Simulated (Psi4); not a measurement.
# TPSS/6-311+G(d,p) run of BCNF2 (SMILES N#CB(F)F)

What is the vertical ionisation energy of BCNF2 at TPSS/6-311+G**? 

Program for the calculation: Psi4 1.11.

**1. The structure to begin with**

BCNF2 has 5 atoms, charge 0, and is taken as a singlet. SMILES: `N#CB(F)F`. Geometry: relaxed at PBE0-D4/def2-TZVP.

Bond lengths: N1–C2 1.150 Å, C2–B3 1.543 Å, B3–F4 1.306 Å, B3–F5 1.306 Å. Angles: N1–C2–B3 180.0°, C2–B3–F4 119.9°, C2–B3–F5 119.9°, F4–B3–F5 120.2°.

**2. A single-point energy at TPSS/6-311+G(d,p)**

Input file job.inp:

```
memory 1600 mb

molecule molecule1 {
  0 1
  N     -1.35134315     3.38204285     1.51367063
  C     -0.60357852     1.52085159     0.67897860
  B      0.40062194    -0.97774430    -0.44181797
  F      2.74237055    -1.64935296    -0.04951082
  F     -1.09358451    -2.41488101    -1.77993304
  units bohr
  symmetry c1
  no_reorient
  no_com
}

set reference rks
set puream true
set e_convergence 1e-09
set d_convergence 1e-08
set scf_type pk
set dft_radial_points 99
set dft_spherical_points 590

e, wfn = energy('tpss/6-311+G**', return_wfn=True)
oeprop(wfn, 'LOWDIN_CHARGES', 'QUADRUPOLE', 'DIPOLE')
```

The run is started by

```console
$ psi4 -i job.inp -o job.out -n 1
```

job.out:

```text
[...]
  Running in c1 symmetry.
[...]
  Nuclear repulsion =  133.934054851842859
[...]
  Multiplicity = 1
[...]
  Nalpha       = 18
  Nbeta        = 18
[...]
    Number of basis functions: 110
[...]
   @RKS iter   1:  -317.40898935365982   -5.36108e-01   6.65042e-03 DIIS/ADIIS
[...]
   @RKS iter  12:  -317.62329751941735   -4.37694e-12   1.41680e-09 DIIS
[...]
    Orbital Energies [Eh]
    ---------------------
    Doubly Occupied:
       1A    -24.470952     2A    -24.470947     3A    -14.139751
       4A    -10.036716     5A     -6.756601     6A     -1.215555
       7A     -1.189287     8A     -0.880660     9A     -0.603480
      10A     -0.547323    11A     -0.530345    12A     -0.487813
      13A     -0.431344    14A     -0.426598    15A     -0.415817
      16A     -0.351364    17A     -0.350359    18A     -0.343686
[...]
  @RKS Final Energy:  -317.62329751941735
   => Energetics <=
    Nuclear Repulsion Energy =            133.9340548518428591
    One-Electron Energy =                -702.2417921943324473
    Two-Electron Energy =                 288.0590423416740578
    DFT Exchange-Correlation Energy =     -37.3746025186017832
    Empirical Dispersion Energy =           0.0000000000000000
    VV10 Nonlocal Energy =                  0.0000000000000000
    Total Energy =                       -317.6232975194173491
[...]
 Multipole Moments:
 ------------------------------------------------------------------------------------
     Multipole            Electronic (a.u.)      Nuclear  (a.u.)        Total (a.u.)
 ------------------------------------------------------------------------------------
 L = 1.  Multiply by 2.5417464519 to convert [e a0] to [Debye]
 Dipole X            :         -3.5127427            3.7613109            0.2485682
 Dipole Y            :          8.0487201           -8.6674177           -0.6186976
 Dipole Z            :          3.7269995           -4.0045186           -0.2775191
 Magnitude           :                                                    0.7222117
 L = 2.  Multiply by 1.3450342976 to convert [e a0^2] to [Debye ang]
 Quadrupole XX       :       -115.0215461           94.2199399          -20.8016062
 Quadrupole XY       :         57.9744016          -56.3986969            1.5757047
[...]
```

Wall time 56 s (1 thread of AMD EPYC 7R43 (Zen 3), shared host); peak memory 0.53 GiB.

**3. The doublet cation: energy and gradient at UTPSS/6-311+G(d,p)**

Input file input.in:

```
memory 1600 MB

molecule {
  1 2
  N     -0.715100     1.789700     0.801000
  C     -0.319400     0.804800     0.359300
  B      0.212000    -0.517400    -0.233800
  F      1.451200    -0.872800    -0.026200
  F     -0.578700    -1.277900    -0.941900
  symmetry c1
}

set globals {
  basis 6-311+G**
  reference uks
  puream true
  e_convergence 1e-09
  d_convergence 1e-08
  scf_type pk
  dft_radial_points 99
  dft_spherical_points 590
  maxiter 100
}

e_tot, wfn = gradient("tpss", return_wfn=True)
oeprop(wfn, "MULLIKEN_CHARGES", "WIBERG_LOWDIN_INDICES", "LOWDIN_CHARGES")
```

The run is started by

```console
$ psi4 -i input.in -o input.out -n 1
```

input.out:

```text
[...]
  Running in c1 symmetry.
[...]
  Nuclear repulsion =  133.934054820875758
[...]
  Multiplicity = 2
[...]
  Nalpha       = 18
  Nbeta        = 17
[...]
    Number of basis functions: 110
[...]
   @UKS iter   1:  -316.88976657281148   -1.68856e-02   5.39652e-03 DIIS/ADIIS
[...]
   @UKS iter  23:  -317.13444928768126   -6.52562e-11   8.18039e-09 DIIS
[...]
   @S^2 Observed:                7.523945697E-01
[...]
  @UKS Final Energy:  -317.13444928768126
   => Energetics <=
    Nuclear Repulsion Energy =            133.9340548208757582
    One-Electron Energy =                -692.0521261162660949
    Two-Electron Energy =                 277.9902378506263290
    DFT Exchange-Correlation Energy =     -37.0066158429172773
    Empirical Dispersion Energy =           0.0000000000000000
    VV10 Nonlocal Energy =                  0.0000000000000000
    Total Energy =                       -317.1344492876812637
[...]
 Multipole Moments:
 ------------------------------------------------------------------------------------
     Multipole            Electronic (a.u.)      Nuclear  (a.u.)        Total (a.u.)
 ------------------------------------------------------------------------------------
 L = 1.  Multiply by 2.5417464519 to convert [e a0] to [Debye]
 Dipole X            :          0.5347909           -0.8312326           -0.2964417
 Dipole Y            :         -1.3346168            2.0683997            0.7337829
 Dipole Z            :         -0.5991330            0.9277586            0.3286256
 Magnitude           :                                                    0.8569188
[...]
  -Total Gradient:
     Atom            X                  Y                   Z
    ------   -----------------  -----------------  -----------------
       1        0.044529411465    -0.110964477853    -0.049785603400
       2       -0.039835239310     0.099459067590     0.044652215034
       3       -0.008163116894     0.020014017927     0.008929781501
       4       -0.004006875161    -0.005382595934    -0.004477944568
       5        0.007467753732    -0.003105989431     0.000690539062
[...]
  Mulliken Charges: (a.u.)
   Center  Symbol    Alpha    Beta     Spin     Total
       1     N     3.66032  3.19229  0.46803  0.14739
       2     C     3.13306  2.83103  0.30203  0.03591
       3     B     2.34085  2.39631 -0.05545  0.26284
       4     F     4.43283  4.29041  0.14242  0.27676
       5     F     4.43294  4.28997  0.14296  0.27709
   Total alpha = 18.00000, Total beta = 17.00000, Total charge =  1.00000
  Lowdin Charges: (a.u.)
   Center  Symbol    Alpha    Beta     Spin     Total
       1     N     3.56433  3.08977  0.47456  0.34590
[...]
```

Wall time 2.2 min (1 thread of AMD EPYC 7R43 (Zen 3), shared host); peak memory 0.53 GiB.

**4. Summary of results**

Level: TPSS/6-311+G**.

| quantity | value |
| --- | --- |
| singlet BCNF2: total energy | -317.62330 Eh |
| singlet BCNF2: dipole moment | 1.84 D |
| singlet BCNF2: HOMO energy | -9.35 eV |
| singlet BCNF2: LUMO energy | -3.26 eV |
| singlet BCNF2: HOMO–LUMO gap | 6.09 eV |
| doublet cation: total energy | -317.13445 Eh |
| doublet cation: HOMO energy (highest over α and β) | -17.57 eV |
| doublet cation: LUMO energy (lowest over α and β) | -17.06 eV |
| doublet cation: ⟨S²⟩ | 0.752 |
| doublet cation: largest force on an atom | 6.660 eV/Å |
| vertical ionisation energy (to the doublet cation) | 13.302 eV |

**Reading.** Removing an electron at fixed nuclei costs 13.30 eV (307 kcal/mol). −ε(HOMO) before ionisation, 9.35 eV, is 3.95 eV below this ionisation energy.
